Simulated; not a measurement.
# CsIn: one candidate of a structure search

Where does this trial cell of CsIn go when cell and atoms are let free?

Method: DFT PBE, scalar-relativistic, plane waves, PAW.

1 further run of the same task is left out (it didn't finish). Runs told in other sessions of the task aren't counted.

### Step 1. The starting structure

The structure is tetragonal, space group P4/mmm (No. 123). The conventional cell has a = 3.816 Å, b = 3.816 Å, c = 4.576 Å, α = 90.00°, β = 90.00°, γ = 90.00°. Around Cs (site symmetry 4/mmm) lie 8 In at 3.54 Å and 4 Cs at 3.82 Å. In (site symmetry 4/mmm) is surrounded by 8 Cs at 3.54 Å and 4 In at 3.82 Å.

Structure file:

```xyz
2
Lattice="3.8160 0.0000 0.0000 0.0000 3.8160 0.0000 0.0000 0.0000 4.5765" Properties=species:S:1:pos:R:3 pbc="T T T"
Cs    1.9080    1.9080    2.2882
In    0.0000    0.0000    0.0000
```

Recipe of the guess: species swapped into a database cell of CdPd (P4/mmm, No. 123), with In on the Cd sites and Cs on the Pd sites. Its size is a rough estimate.

### Step 2. The guess as it stands, on a coarse mesh

Input file input.yaml:

```yaml
crystal:
  lattice:
    - [3.81597418, 0.0, 0.0]
    - [0.0, 3.81597418, 0.0]
    - [0.0, 0.0, 4.57649696]
  atoms:
    - { symbol: Cs, position: [0.5, 0.5, 0.5] }
    - { symbol: In, position: [0.0, 0.0, 0.0] }
basis:
  ecutwfc: 420
kpoints:
  mp_grid: { grid: [4, 4, 4] }
hamiltonian:
  xc: pbe
scf:
  occupations: { method: gaussian, width: 0.1 }
  lower_state_search: "off"
output:
  forces: true
  stress: true
  eigenvalues: true
```

Launch:

```bash
$ dft run input.yaml --threads 1 --pin off --max-ram 2560MiB --backend cpu --events-out ev --progress --plain --runs-dir out
```

The log of the run (excerpt; [...] marks lines left out):

```text
[...]
SCF converged after 6 iterations
Free energy (F): -11267.755266 eV
[...]
E sigma→0 (E₀):  -11267.753246 eV
Entropy (-TS):   -0.004040 eV (-2.020 meV/atom)
Fermi energy:    9.291274 eV
[...]
--- Forces (eV/Å), atoms counted from 1 ---
  atom   1  Cs     0.00000000     0.00000000     0.00000000
  atom   2  In     0.00000000     0.00000000     0.00000000
[...]
--- Stress (GPa, compression-positive) ---
        6.934571       0.000000       0.000000
        0.000000       6.934571       0.000000
        0.000000       0.000000       7.796706
  P = ⅓ Tr σ = 7.2219 GPa (72.219 kbar)
--- Band table (eV; the first three rows and the last of 18) ---
  k-point 0: bands = ["-13.3187", "-5.5295", "-5.5019", "-5.4641", "-5.4641", "-5.4334", "-0.2362", "0.4688", "0.4688", "2.8265", "10.4809", "11.0707", "11.5444", "13.3114", "13.3114"]
[...]
```

Run time: 0.77 s. Hardware: 1 thread of INTEL XEON PLATINUM 8581C at 2.10GHz (Emerald Rapids), shared host; peak memory 0.37 GiB.

Read-out: pressure 7.2 GPa, largest force 0.00 eV/Å, gap on this mesh none (metal). A cheap, loose relaxation comes first.

### Step 3. Rough relaxation on the coarse mesh

input.yaml, as its differences from that of step 2:

```diff
@@ -21 +21,6 @@
   eigenvalues: true
+relax:
+  adjacent_minimum: "off"
+  f_tol: 0.04
+  max_steps: 70
+  cell: { stress_tol: 0.4 }
```

Launch:

```bash
$ dft run input.yaml --threads 1 --pin off --max-ram 2560MiB --backend cpu --events-out ev --progress --plain --runs-dir out
```

The log of the run:

```text
Warning: RAYON_NUM_THREADS=1 ignored (pool sized by the plan → 1); use --threads N
Engine: dft, x86_64-unknown-linux-gnu
Pseudopotentials: kind: paw
Pseudopotential: Cs, paw, valence charge 9, recommended cutoff 420 eV (normal), Cs.paw
Pseudopotential: In, paw, valence charge 13, recommended cutoff 420 eV (normal), In.paw
Functional definition: PBE
  parameter kappa = 0.804
  parameter beta = 0.06672455060314922
  exchange = pbe_x(kappa = kappa, mu = beta*pi^2/3)
  correlation = pbe_c(beta = beta)
Crystal: 2 atoms, lattice volume = 66.641 Å³
Basis set: ecut = 420 eV, 1295 PW (Γ), exchange–correlation on 54×54×64 points (8 copies of the dense FFT grid, shifted against one another)
Bands: 15, of which v1, the nominal top of the filled ones, is band 11 counted from 1 (10 counted from 0)
Symmetry: 16 space group operations
Space group: P4/mmm (ITA 123), of the structure as read, at distance tolerance 4.1e-5 Å
k-points: 18 of 64
Non-local potential: Cs, projectors of the file, l = 0: 3, l = 1: 2, l = 2: 2, l = 3: 2
Non-local potential: In, projectors of the file, l = 0: 2, l = 1: 2, l = 2: 2, l = 3: 2
PAW form: soft (Blöchl's): semilocal exchange-correlation on the pseudo side does not see the compensation charge
PAW one-centre angular grid: Cs, 194 points (default); XC on 64 Gauss nodes
PAW one-centre angular grid: In, 590 points (default); XC on 64 Gauss nodes
Initial density: superposition of atomic densities (neutral atoms: chi_scale 0, normalization atom), corrected by the library's trained network
Initial wavefunctions: pseudopotential atomic-orbital guess
Functional: x = pbe(κ = 0.804, μ = 0.2195149727645171), c = pbe(β = 0.06672455060314922)
SCF iter   1: F=—  HF=-11267.763268 eV  |F-HF|=—  |Δ(HF+E_count)|=         —  Δρ=3.12e-3  dr2=2.26e-2  ethr=1.77e-3  ⟨swp⟩=5.9  Hψ=1526  notcnv=0
preconditioner: auto → none  [insulator: Δε(μ)=0.261 eV  Ē_g=13.580 eV  σ=0.100 eV  W_gap=0.93  n_scr=14 (ndim 8)  ℏωp=20.3 eV  f_vac=0.000  D(μ)=0.39/eV (n_scr^D=0)  ε∞_Penn≈3.2]
SCF iter   2: F=—  HF=-11267.755262 eV  |F-HF|=—  |Δ(HF+E_count)|=   8.01e-3  Δρ=1.02e-3  dr2=7.44e-4  ethr=1.03e-4  ⟨swp⟩=2.2  Hψ=475  notcnv=0
SCF iter   3: F=—  HF=-11267.755228 eV  |F-HF|=—  |Δ(HF+E_count)|=   3.39e-5  Δρ=3.85e-4  dr2=8.90e-5  ethr=3.38e-6  ⟨swp⟩=2.1  Hψ=452  notcnv=0  defer=1
SCF iter   4: F=—  HF=-11267.755263 eV  |F-HF|=—  |Δ(HF+E_count)|=   3.52e-5  Δρ=7.73e-5  dr2=3.05e-6  ethr=4.05e-7  ⟨swp⟩=2.1  Hψ=459  notcnv=0  defer=1
SCF iter   5: F=—  HF=-11267.755266 eV  |F-HF|=—  |Δ(HF+E_count)|=   2.96e-6  Δρ=2.30e-5  dr2=2.07e-7  ethr=1.39e-8  ⟨swp⟩=2.0  Hψ=446  notcnv=0  defer=1
SCF iter   6: F=-11267.755266 eV  HF=-11267.755266 eV  |F-HF|=1.09e-8  |Δ(HF+E_count)|=   1.21e-7  Δρ=5.58e-6  dr2=2.02e-8  ethr=4.55e-10  ⟨swp⟩=5.9  Hψ=1412  notcnv=0
SCF 1 converged in 6 iterations: F = -11267.755266 eV  dr2 = 2.02e-8
relax step   1: F+E_penalty+E_count = -11267.75526607 eV  Δ(F+E_penalty+E_count) = +0.000e0 eV  max|allowed force component| = 3.096e-29 eV/Å  Δτ_max = 0.0000 Å  P = +7.222 GPa  Ω = 66.641 Å³  (6 SCF iters, dr2 threshold 1.00e-7 eV, accepted)
Crystal: 2 atoms, lattice volume = 75.250 Å³
Basis set: ecut = 420 eV, 1505 PW (Γ), exchange–correlation on 54×54×64 points (8 copies of the dense FFT grid, shifted against one another)
Initial density: handed on by an earlier stage of this run
Initial wavefunctions: those handed on with the density
iter 1 solved again at ethr=4.76e-5 eV; its pass at ethr=3.10e-3 eV (dr2=1.05e-2 eV) is discarded
SCF iter   1: F=—  HF=-11268.048024 eV  |F-HF|=—  |Δ(HF+E_count)|=         —  Δρ=2.85e-3  dr2=1.06e-2  ethr=4.76e-5  ⟨swp⟩=1.5  Hψ=2054  notcnv=0
preconditioner: auto → none  [insulator: Δε(μ)=0.193 eV  Ē_g=13.492 eV  σ=0.100 eV  W_gap=0.57  n_scr=14 (ndim 8)  ℏωp=19.1 eV  f_vac=0.000  D(μ)=1.08/eV (n_scr^D=6)  ε∞_Penn≈3.0]
SCF iter   2: F=—  HF=-11268.044107 eV  |F-HF|=—  |Δ(HF+E_count)|=   3.92e-3  Δρ=1.11e-3  dr2=7.39e-4  ethr=4.76e-5  ⟨swp⟩=2.0  Hψ=449  notcnv=0
SCF iter   3: F=—  HF=-11268.043947 eV  |F-HF|=—  |Δ(HF+E_count)|=   1.60e-4  Δρ=3.08e-4  dr2=8.02e-5  ethr=3.36e-6  ⟨swp⟩=2.6  Hψ=472  notcnv=0
SCF iter   4: F=—  HF=-11268.043938 eV  |F-HF|=—  |Δ(HF+E_count)|=   9.22e-6  Δρ=5.84e-5  dr2=2.83e-6  ethr=3.65e-7  ⟨swp⟩=2.7  Hψ=402  notcnv=0
SCF iter   5: F=-11268.043940 eV  HF=-11268.043940 eV  |F-HF|=1.46e-7  |Δ(HF+E_count)|=   1.82e-6  Δρ=1.36e-5  dr2=1.71e-7  ethr=9.09e-10  ⟨swp⟩=7.2  Hψ=1435  notcnv=0
SCF 2 converged in 5 iterations: F = -11268.043940 eV  dr2 = 1.71e-7
relax step   2: F+E_penalty+E_count = -11268.04393980 eV  Δ(F+E_penalty+E_count) = -2.887e-1 eV  max|allowed force component| = 7.889e-31 eV/Å  Δτ_max = 0.0000 Å  P = +3.796 GPa  Ω = 75.250 Å³  energy of the carried Pulay correction = -7.912e-4 eV  (5 SCF iters, dr2 threshold 2.00e-7 eV, accepted)
Crystal: 2 atoms, lattice volume = 82.951 Å³
Basis set: ecut = 420 eV, 1633 PW (Γ), exchange–correlation on 54×54×64 points (8 copies of the dense FFT grid, shifted against one another)
iter 1 solved again at ethr=2.92e-5 eV; its pass at ethr=3.10e-3 eV (dr2=6.43e-3 eV) is discarded
SCF iter   1: F=—  HF=-11268.183080 eV  |F-HF|=—  |Δ(HF+E_count)|=         —  Δρ=1.97e-3  dr2=6.44e-3  ethr=2.92e-5  ⟨swp⟩=1.6  Hψ=2082  notcnv=0
preconditioner: auto → none  [insulator: Δε(μ)=0.149 eV  Ē_g=13.365 eV  σ=0.100 eV  W_gap=0.62  n_scr=14 (ndim 8)  ℏωp=18.2 eV  f_vac=0.000  D(μ)=1.75/eV (n_scr^D=6)  ε∞_Penn≈2.9]
SCF iter   2: F=—  HF=-11268.180773 eV  |F-HF|=—  |Δ(HF+E_count)|=   2.31e-3  Δρ=8.61e-4  dr2=4.53e-4  ethr=2.92e-5  ⟨swp⟩=2.0  Hψ=453  notcnv=0
SCF iter   3: F=—  HF=-11268.180689 eV  |F-HF|=—  |Δ(HF+E_count)|=   8.34e-5  Δρ=2.61e-4  dr2=6.15e-5  ethr=2.06e-6  ⟨swp⟩=2.3  Hψ=464  notcnv=0
SCF iter   4: F=—  HF=-11268.180692 eV  |F-HF|=—  |Δ(HF+E_count)|=   2.85e-6  Δρ=3.88e-5  dr2=1.85e-6  ethr=2.80e-7  ⟨swp⟩=2.0  Hψ=318  notcnv=0
SCF iter   5: F=-11268.180694 eV  HF=-11268.180694 eV  |F-HF|=6.23e-8  |Δ(HF+E_count)|=   1.67e-6  Δρ=1.14e-5  dr2=1.61e-7  ethr=9.09e-10  ⟨swp⟩=7.1  Hψ=1482  notcnv=0
SCF 3 converged in 5 iterations: F = -11268.180694 eV  dr2 = 1.61e-7
relax step   3: F+E_penalty+E_count = -11268.18069391 eV  Δ(F+E_penalty+E_count) = -1.368e-1 eV  max|allowed force component| = 7.889e-31 eV/Å  Δτ_max = 0.0000 Å  P = +1.807 GPa  Ω = 82.951 Å³  energy of the carried Pulay correction = -1.382e-3 eV  (5 SCF iters, dr2 threshold 2.00e-7 eV, accepted)
[... from here on, the SCF cycles and remarks between the steps are left out ...]
relax step   4: F+E_penalty+E_count = -11268.23904814 eV  Δ(F+E_penalty+E_count) = -5.835e-2 eV  max|allowed force component| = 3.944e-30 eV/Å  Δτ_max = 0.0000 Å  P = +0.559 GPa  Ω = 90.344 Å³  energy of the carried Pulay correction = -1.869e-3 eV  (6 SCF iters, dr2 threshold 2.00e-7 eV, accepted)
relax step   5: F+E_penalty+E_count = -11268.24778111 eV  Δ(F+E_penalty+E_count) = -8.733e-3 eV  max|allowed force component| = 4.670e-29 eV/Å  Δτ_max = 0.0000 Å  P = -0.167 GPa  Ω = 94.917 Å³  energy of the carried Pulay correction = -2.139e-3 eV  (6 SCF iters, dr2 threshold 2.00e-7 eV, accepted)
relax step   6: F+E_penalty+E_count = -11268.26443803 eV  Δ(F+E_penalty+E_count) = -1.666e-2 eV  max|allowed force component| = 4.760e-29 eV/Å  Δτ_max = 0.0000 Å  P = +0.196 GPa  Ω = 94.917 Å³  stress off target by 6.00e-1 GPa  SCF on the basis re-selected at this cell (its energy is not comparable with the rows above)  (6 SCF iters)
relax step   7: F+E_penalty+E_count = -11268.27122824 eV  Δ(F+E_penalty+E_count) = -6.790e-3 eV  max|allowed force component| = 1.874e-30 eV/Å  Δτ_max = 0.0000 Å  P = -0.005 GPa  Ω = 96.817 Å³  energy of the carried Pulay correction = -1.294e-4 eV  (5 SCF iters, dr2 threshold 2.00e-7 eV, accepted)
relax step   8: F+E_penalty+E_count = -11268.28430758 eV  Δ(F+E_penalty+E_count) = -1.308e-2 eV  max|allowed force component| = 8.012e-31 eV/Å  Δτ_max = 0.0000 Å  P = -0.273 GPa  Ω = 98.866 Å³  energy of the carried Pulay correction = -2.636e-4 eV  (6 SCF iters, dr2 threshold 2.00e-7 eV, accepted)
relax step   9: F+E_penalty+E_count = -11268.29871032 eV  Δ(F+E_penalty+E_count) = -1.440e-2 eV  max|allowed force component| = 5.146e-29 eV/Å  Δτ_max = 0.0000 Å  P = -0.388 GPa  Ω = 98.795 Å³  energy of the carried Pulay correction = -2.575e-4 eV  (6 SCF iters, dr2 threshold 2.00e-7 eV, accepted)
relax step  10: F+E_penalty+E_count = -11268.30889933 eV  Δ(F+E_penalty+E_count) = -1.019e-2 eV  max|allowed force component| = 1.159e-30 eV/Å  Δτ_max = 0.0000 Å  P = -0.033 GPa  Ω = 93.946 Å³  energy of the carried Pulay correction = +7.159e-5 eV  (6 SCF iters, dr2 threshold 2.00e-7 eV, accepted)
relax step  11: F+E_penalty+E_count = -11268.32153046 eV  Δ(F+E_penalty+E_count) = -1.263e-2 eV  max|allowed force component| = 1.528e-30 eV/Å  Δτ_max = 0.0000 Å  P = +0.023 GPa  Ω = 91.408 Å³  energy of the carried Pulay correction = +2.570e-4 eV  (8 SCF iters, accepted)
relax step  12: F+E_penalty+E_count = -11268.31919104 eV  Δ(F+E_penalty+E_count) = +2.339e-3 eV  max|allowed force component| = 2.860e-30 eV/Å  Δτ_max = 0.0000 Å  P = -0.052 GPa  Ω = 89.584 Å³  energy of the carried Pulay correction = +3.959e-4 eV  (8 SCF iters, rejected (line search))
relax step  13: F+E_penalty+E_count = -11268.32305112 eV  Δ(F+E_penalty+E_count) = -1.521e-3 eV  max|allowed force component| = 4.191e-31 eV/Å  Δτ_max = 0.0000 Å  P = +0.000 GPa  Ω = 90.861 Å³  energy of the carried Pulay correction = +2.982e-4 eV  (7 SCF iters, accepted)
Basis set: ecut = 420 eV, 1789 PW (Γ), exchange–correlation on 54×54×90 points (8 copies of the dense FFT grid, shifted against one another)
iter 1 solved again at ethr=1.31e-6 eV; its pass at ethr=3.10e-3 eV (dr2=2.88e-4 eV) is discarded
SCF iter   1: F=—  HF=-11268.324178 eV  |F-HF|=—  |Δ(HF+E_count)|=         —  Δρ=1.36e-4  dr2=2.91e-6  ethr=1.31e-6  ⟨swp⟩=2.9  Hψ=2253  notcnv=0
preconditioner: auto → none  [insulator: Δε(μ)=0.102 eV  Ē_g=13.135 eV  σ=0.100 eV  W_gap=0.52  n_scr=16 (ndim 8)  ℏωp=17.4 eV  f_vac=0.000  D(μ)=3.36/eV (n_scr^D=28)  ε∞_Penn≈2.8]
SCF iter   2: F=—  HF=-11268.324181 eV  |F-HF|=—  |Δ(HF+E_count)|=   3.75e-6  Δρ=6.31e-5  dr2=6.07e-7  ethr=1.32e-8  ⟨swp⟩=2.0  Hψ=456  notcnv=0
SCF iter   3: F=—  HF=-11268.324185 eV  |F-HF|=—  |Δ(HF+E_count)|=   3.41e-6  Δρ=1.65e-5  dr2=1.21e-7  ethr=2.76e-9  ⟨swp⟩=2.5  Hψ=451  notcnv=0
SCF iter   4: F=—  HF=-11268.324185 eV  |F-HF|=—  |Δ(HF+E_count)|=   2.01e-7  Δρ=3.16e-6  dr2=7.91e-9  ethr=5.51e-10  ⟨swp⟩=2.0  Hψ=458  notcnv=0
SCF iter   5: F=-11268.324185 eV  HF=-11268.324185 eV  |F-HF|=8.84e-10  |Δ(HF+E_count)|=   7.74e-9  Δρ=9.73e-7  dr2=2.84e-10  ethr=5.82e-12  ⟨swp⟩=5.6  Hψ=1118  notcnv=0
SCF 14 converged in 5 iterations: F = -11268.324185 eV  dr2 = 2.84e-10
relax step  14: F+E_penalty+E_count = -11268.32418500 eV  Δ(F+E_penalty+E_count) = -1.134e-3 eV  max|allowed force component| = 3.944e-31 eV/Å  Δτ_max = 0.0000 Å  P = +0.035 GPa  Ω = 90.861 Å³  stress off target by 1.62e-1 GPa  SCF on the basis re-selected at this cell (its energy is not comparable with the rows above)  (5 SCF iters)
basis re-selected at this cell: Δ(F+E_penalty+E_count) = -1.134e-3 eV, ΔP = +0.035 GPa vs the last step (what re-selecting the basis moved, of the pressure what is left beyond the Pulay correction that the steps carried, after the strain that the cell walked since its last selection, with what the two solves' SCF thresholds leave and, on support functions, any second-order correction that the steps lacked; it is no measure of the basis error at this ecutwfc). The dense FFT grid was sized anew with the basis: this SCF ran on 27×27×45 points, the steps before it on 30×30×40, so part of this shift can come from that change (see relax.cell in the input reference). This SCF's stress stands 1.62e-1 GPa from its target on what of the cell is left free (relax.cell.stress_tol is 4.00e-1 GPa) and its largest allowed force component is 3.94e-31 eV/Å (relax.f_tol is 4.00e-2 eV/Å): within both
SCF converged after 5 iterations
Free energy (F): -11268.324185 eV
Harris-Foulkes:  -11268.324185 eV  (|F-HF|=8.84e-10)
Internal energy: -11268.307378 eV  (E = F + TS)
E sigma→0 (E₀):  -11268.315781 eV
Entropy (-TS):   -0.016807 eV (-8.404 meV/atom)
Fermi energy:    6.307524 eV
--- Per-component energies (eV) ---
  E_band       = -124.090570
  E_kinetic    = 382.533274
  E_local      = -1662.838337  (includes V_loc(G=0)·N_el)
  E_nonlocal   = 395.939052
  E_hartree    = 652.179392
  E_xc         = -389.298835
  E_vxc        = -225.050432  (∫ρ·V_xc dr)
  E_paw        = -9218.414529  (= ΣΔE_a)
  E_vpaw       = -319.032944  (= ΣTr[D̂ρ^β])
  E_aug_tail   = 0.000024  (compensation charges beyond the density's cutoff)
  E_ewald      = -1428.407418
  E_smearing   = -0.016807  (= −TS)
  E_closure    = -0.000000  (closes the sum)
  Σ components = -11268.324185   (vs F -11268.324185, Δ=0.00e0)
--- Forces (eV/Å), atoms counted from 1 ---
  atom   1  Cs     0.00000000     0.00000000     0.00000000
  atom   2  In     0.00000000     0.00000000     0.00000000
  max |Σ_I F_I| component: 7.89e-31 eV/Å
--- Stress (GPa, compression-positive) ---
       -0.027903       0.000000       0.000000
        0.000000      -0.027903       0.000000
        0.000000       0.000000       0.162000
  P = ⅓ Tr σ = 0.0354 GPa (0.354 kbar)
--- Band table (eV; the first three rows and the last of 18) ---
  k-point 0: bands = ["-16.9653", "-8.3548", "-8.2972", "-8.2597", "-8.2597", "-8.2490", "-3.7954", "-3.1080", "-3.1080", "0.1749", "6.5053", "6.7994", "8.1324", "10.6474", "10.6474"]
  k-point 1: bands = ["-16.9649", "-8.3547", "-8.2973", "-8.2599", "-8.2599", "-8.2490", "-3.8534", "-3.1061", "-3.1061", "0.4349", "5.2796", "7.8187", "8.1530", "10.2390", "10.2390"]
  k-point 2: bands = ["-16.9646", "-8.3547", "-8.2975", "-8.2602", "-8.2602", "-8.2490", "-3.9081", "-3.1042", "-3.1042", "0.7323", "4.5997", "8.1743", "8.2819", "9.9828", "9.9828"]
  k-point 17: bands = ["-16.6435", "-8.3185", "-8.2938", "-8.2938", "-8.2429", "-8.2032", "-4.3318", "-4.3318", "-3.3236", "3.2677", "5.6898", "5.7722", "5.7722", "10.3683", "11.0807"]
--- Relaxed structure (12 steps of the walk, 11 accepted, 2 SCFs on fresh bases) ---
  F+E_penalty+E_count = -11268.32418500 eV   max|allowed force component| = 3.944e-31 eV/Å   (the final SCF, on the basis selected at the relaxed cell)
  cell:  # Å, volume = 90.8611 Å³
    - [3.8036125532848954, 1.722086018234216e-33, 0.0]
    - [1.722086018234216e-33, 3.8036125532848954, 0.0]
    - [0.0, 0.0, 6.28037279491292]
  atoms:
    - { symbol: Cs, position: [0.5, 0.5, 0.5] }
    - { symbol: In, position: [-1.247970050145568e-34, 1.2026103241637266e-35, 0.0] }
```

Run time: 17 s. Hardware: 1 thread of INTEL XEON PLATINUM 8581C at 2.10GHz (Emerald Rapids), shared host; peak memory 0.44 GiB.

The steps of the relaxation:

| step | energy from step 1 (eV/cell) | largest force component (eV/Å) | pressure (GPa) | volume (Å³) |
| --- | --- | --- | --- | --- |
| 1 | 0.0000 | 0.0000 | 7.22 | 66.64 |
| 2 | -0.2887 | 0.0000 | 3.80 | 75.25 |
| 3 | -0.4254 | 0.0000 | 1.81 | 82.95 |
| 4 | -0.4838 | 0.0000 | 0.56 | 90.34 |
| 5 | -0.4925 | 0.0000 | -0.17 | 94.92 |
| 6 | -0.5092 | 0.0000 | 0.20 | 94.92 |
| 7 | -0.5160 | 0.0000 | -0.01 | 96.82 |
| 8 | -0.5290 | 0.0000 | -0.27 | 98.87 |
| 9 | -0.5434 | 0.0000 | -0.39 | 98.79 |
| 10 | -0.5536 | 0.0000 | -0.03 | 93.95 |
| 11 | -0.5663 | 0.0000 | 0.02 | 91.41 |
| 12 | -0.5639 | 0.0000 | -0.05 | 89.58 |
| 13 | -0.5678 | 0.0000 | 0.00 | 90.86 |
| 14 | -0.5689 | 0.0000 | 0.04 | 90.86 |

Step 1 is the start. Steps 6, 14 each repeat the geometry before them on a plane-wave basis chosen anew, so the energy can jump there without any move. Step 12 was tried and not accepted.

|  | before | after | change |
| --- | --- | --- | --- |
| a (Å) | 3.816 | 3.804 | -0.3 % |
| b (Å) | 3.816 | 3.804 | -0.3 % |
| c (Å) | 4.576 | 6.280 | +37.2 % |
| volume (Å³/atom) | 33.32 | 45.43 | +36.3 % |
| shortest distance (Å) | 3.538 | 3.804 | +7.5 % |
| space group (0.01 Å) | P4/mmm | P4/mmm | same |

The run keeps the 16 symmetry operations of the start, so it could not have lowered the symmetry.

[end of part 1 of 3]
